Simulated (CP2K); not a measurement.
# SiHOF2 (SMILES O[Si](F)F) at PM6

Aim: the vertical electron affinity of SiHOF2 at PM6, from 2 runs. 

The calculation is run with CP2K 2026.2.

**1. Starting point**

The species is SiHOF2 (5 atoms), meant as a doublet with charge 0. SMILES: `O[Si](F)F`. The shape is that of a PBE0-D4/def2-TZVP optimisation. This is one conformer, not always the lowest.

Bond lengths: O1–Si2 1.627 Å, Si2–F3 1.584 Å, Si2–F4 1.592 Å, O1–H5 0.959 Å. Angles: O1–Si2–F3 105.6°, O1–Si2–F4 111.0°, F3–Si2–F4 107.4°, Si2–O1–H5 118.5°.

**2. Energy and forces at PM6**

The input, molecule.inp:

```
&GLOBAL
    PROJECT_NAME molecule
    RUN_TYPE ENERGY_FORCE
    PRINT_LEVEL MEDIUM
&END
&FORCE_EVAL
    METHOD Quickstep
    &DFT
        CHARGE 0
        MULTIPLICITY 2
        UKS T
        ! Quickstep
        &QS
            METHOD PM6
            EPS_DEFAULT 1.0E-10
            &SE
                &COULOMB
                    CUTOFF [angstrom] 50
                    RC_RANGE [angstrom] 0
                &END
                &EXCHANGE
                    CUTOFF [angstrom] 50
                    RC_RANGE [angstrom] 0
                &END
            &END
        &END
        ! cluster boundary conditions
        &POISSON
            PERIODIC NONE
            POISSON_SOLVER ANALYTIC
        &END
        ! SCF settings
        &SCF
            SCF_GUESS ATOMIC
            EPS_SCF 1.0E-06
            MAX_SCF 40
            &OT ON
                MINIMIZER CG
                PRECONDITIONER FULL_ALL
            &END
            &OUTER_SCF
                EPS_SCF 1.0E-06
                MAX_SCF 8
            &END
        &END
        ! extra output
        &PRINT
            &MOMENTS
                PERIODIC F
                REFERENCE COM
                MAX_MOMENT 1
            &END
            &MO_CUBES
                NLUMO 3
                NHOMO -1
                WRITE_CUBE F
            &END
            &HIRSHFELD OFF
            &END
        &END
    &END
    &SUBSYS
        ! box in angstrom
        &CELL
            ABC [angstrom] 12.2 13 11.3
            PERIODIC NONE
        &END
        &COORD
            O      5.962250     7.481950     5.315150
            Si     5.730550     6.028250     6.007850
            F      7.179550     5.460050     6.301750
            F      5.020450     5.022750     4.998250
            H      5.194350     7.977250     5.023250
        &END
    &END
    &PRINT
        &FORCES ON
        &END
    &END
&END
```

Run with:

```console
$ OMP_NUM_THREADS=1 cp2k.psmp -i molecule.inp > molecule.out 2>&1
```

The program printed:

```text
CP2K| version string:                                       CP2K version 2026.2
[...]
 GLOBAL| Method name                                                        CP2K
[...]
 GLOBAL| Run type                                                   ENERGY_FORCE
[...]
                             - Atoms:                                          5
[...]
                             - Spherical basis functions:                     22
[...]
 Number of electrons:                                                         13
[...]
     1 OT CG       0.15E+00    0.0     0.16257384       -45.3136508754 -4.53E+01
[...]
     9 OT CG       0.84E+00    0.0     0.00000036       -48.6417518518 -2.84E-10
  *** SCF run converged in     9 steps ***
  Core-core repulsion energy [eV]:                           1293.21711795074270
  Core Hamiltonian energy [eV]:                             -2242.80942312372144
  Two-electron integral energy [eV]:                         -748.03415184233961
  Electronic energy [eV]:                                   -2616.82649904489153
  Total energy [eV]:                                        -1323.60938109414860
  Atomic reference energy [eV]:                              1314.29822097430952
  Heat of formation [kcal/mol]:                              -214.72047032628515
[...]
 SE_DIPOLE| Moment [Debye]          2.30962636      -1.82468649      -0.53126044
 SE_DIPOLE| Derivative [a.u.]       0.00000000       0.00000000       0.00000000
 *** WARNING in qs_scf_post_se.F:140 :: Printing of MO cube files not ***
 *** implemented for Semi-Empirical method.                           ***
 ENERGY| Total FORCE_EVAL ( QS ) energy [hartree]            -48.641751851810362
 FORCES| Atomic forces [hartree/bohr]
 FORCES|   Atom     x               y               z               |f|
 FORCES|      1 -1.68590154E-02 -4.55126937E-03  9.85689083E-03   2.00524001E-02
 FORCES|      2  2.67048525E-02 -2.05769778E-02 -2.27563471E-02   4.06744698E-02
 FORCES|      3 -1.30226986E-02  4.01593244E-03  5.94564010E-03   1.48683902E-02
 FORCES|      4 -9.38528138E-04  9.13147729E-03  1.39401588E-02   1.66910976E-02
 FORCES|      5  4.11538955E-03  1.19808374E-02 -6.98634266E-03   1.44667163E-02
 FORCES| Sum     6.93889390E-16  1.66533454E-16  3.88578059E-16
 FORCES| Total atomic force                                       8.12532329E-16
[...]
```

It took 1.5 s on 1 thread of Intel Xeon 6975P-C (Granite Rapids), shared host; peak memory 0.19 GiB.

**3. The singlet anion**

The input, run.inp:

```
&FORCE_EVAL
  METHOD Quickstep
  &DFT
    CHARGE -1
    &QS
      METHOD PM6
      EPS_DEFAULT 1.0E-10
      &SE
        &COULOMB
          CUTOFF [angstrom] 50
          RC_RANGE [angstrom] 0
        &END
        &EXCHANGE
          CUTOFF [angstrom] 50
          RC_RANGE [angstrom] 0
        &END
      &END
    &END
    &POISSON
      PERIODIC NONE
      POISSON_SOLVER ANALYTIC
    &END
    &SCF
      SCF_GUESS ATOMIC
      EPS_SCF 1.0E-06
      MAX_SCF 100
      &DIAGONALIZATION
        ALGORITHM STANDARD
      &END
      &MIXING
        METHOD DIRECT_P_MIXING
        ALPHA 0.4
      &END
    &END
    &PRINT
      &MOMENTS
        PERIODIC F
        REFERENCE COM
        MAX_MOMENT 1
      &END
      &MO ON
        ENERGIES T
        OCCUPATION_NUMBERS T
        NDIGITS 6
        &EACH
          QS_SCF 0
        &END
        ADD_LAST NUMERIC
      &END
      &HIRSHFELD OFF
      &END
    &END
  &END
  &SUBSYS
    &CELL
      ABC 12.2 13 11.3
      PERIODIC NONE
    &END
    &COORD
      O      5.962250     7.481950     5.315150
      Si     5.730550     6.028250     6.007850
      F      7.179550     5.460050     6.301750
      F      5.020450     5.022750     4.998250
      H      5.194350     7.977250     5.023250
    &END
  &END
  &PRINT
    &FORCES ON
    &END
  &END
&END

&GLOBAL
  PROJECT_NAME run
  RUN_TYPE ENERGY_FORCE
  PRINT_LEVEL MEDIUM
&END
```

Run with:

```console
$ OMP_NUM_THREADS=1 cp2k.psmp run.inp > run.out
```

The program printed:

```text
CP2K| version string:                                       CP2K version 2026.2
[...]
 GLOBAL| Method name                                                        CP2K
[...]
 GLOBAL| Run type                                                   ENERGY_FORCE
[...]
                             - Atoms:                                          5
[...]
                             - Spherical basis functions:                     22
[...]
 Number of electrons:                                                         26
[...]
     1 P_Mix/Diag. 0.40E+00    0.0     0.87880029       -45.0990148467 -4.51E+01
[...]
    20 DIIS/Diag.  0.17E-06    0.0     0.00000089       -48.7139941242 -1.46E-12
  *** SCF run converged in    20 steps ***
  Core-core repulsion energy [eV]:                           1293.21711795074270
  Core Hamiltonian energy [eV]:                             -2278.84654473260935
  Two-electron integral energy [eV]:                         -679.89153303774572
  Electronic energy [eV]:                                   -2618.79231125148181
  Total energy [eV]:                                        -1325.57519330073933
  Atomic reference energy [eV]:                              1314.29822097430952
  Heat of formation [kcal/mol]:                              -260.05318033660188
[...]
 SE_DIPOLE| Moment [Debye]          0.62843995      -1.32169961       1.90367166
 SE_DIPOLE| Derivative [a.u.]       0.00000000       0.00000000       0.00000000
 ENERGY| Total FORCE_EVAL ( QS ) energy [hartree]            -48.713994124240493
 FORCES| Atomic forces [hartree/bohr]
 FORCES|   Atom     x               y               z               |f|
 FORCES|      1 -2.12793604E-02  2.37780328E-02 -5.30991957E-03   3.23481262E-02
 FORCES|      2  1.79661248E-02 -1.97099166E-02 -4.77675834E-03   2.70939084E-02
 FORCES|      3  7.95705322E-03 -6.45058708E-03  1.43178225E-02   1.76046815E-02
 FORCES|      4 -1.37524480E-02 -7.13510689E-03 -1.20717197E-03   1.55401686E-02
 FORCES|      5  9.10863034E-03  9.51757775E-03 -3.02397261E-03   1.35165026E-02
 FORCES| Sum     0.00000000E+00  5.55111512E-17  1.11022302E-16
 FORCES| Total atomic force                                       1.24126708E-16
[...]
```

It took 0.81 s on 1 thread of Intel Xeon 6975P-C (Granite Rapids), shared host; peak memory 0.19 GiB.

**4. Results**

At PM6:

| quantity | value |
| --- | --- |
| doublet SiHOF2: total energy | -48.64175 Eh |
| doublet SiHOF2: dipole moment | 2.99 D |
| doublet SiHOF2: heat of formation at this unrelaxed shape | -214.7 kcal/mol |
| doublet SiHOF2: largest force on an atom | 2.092 eV/Å |
| singlet anion: total energy | -48.71399 Eh |
| singlet anion: HOMO energy | -2.05 eV |
| singlet anion: heat of formation at this unrelaxed shape | -260.1 kcal/mol |
| singlet anion: largest force on an atom | 1.663 eV/Å |
| vertical electron affinity (to the singlet anion) | 1.966 eV |

At fixed nuclei the extra electron is bound by 1.97 eV (45 kcal/mol). The largest force (doublet SiHOF2) is 2.09 eV/Å: the shape isn't a stationary point for this species at this level. A minimal valence basis can't be trusted even for the sign of an electron affinity.
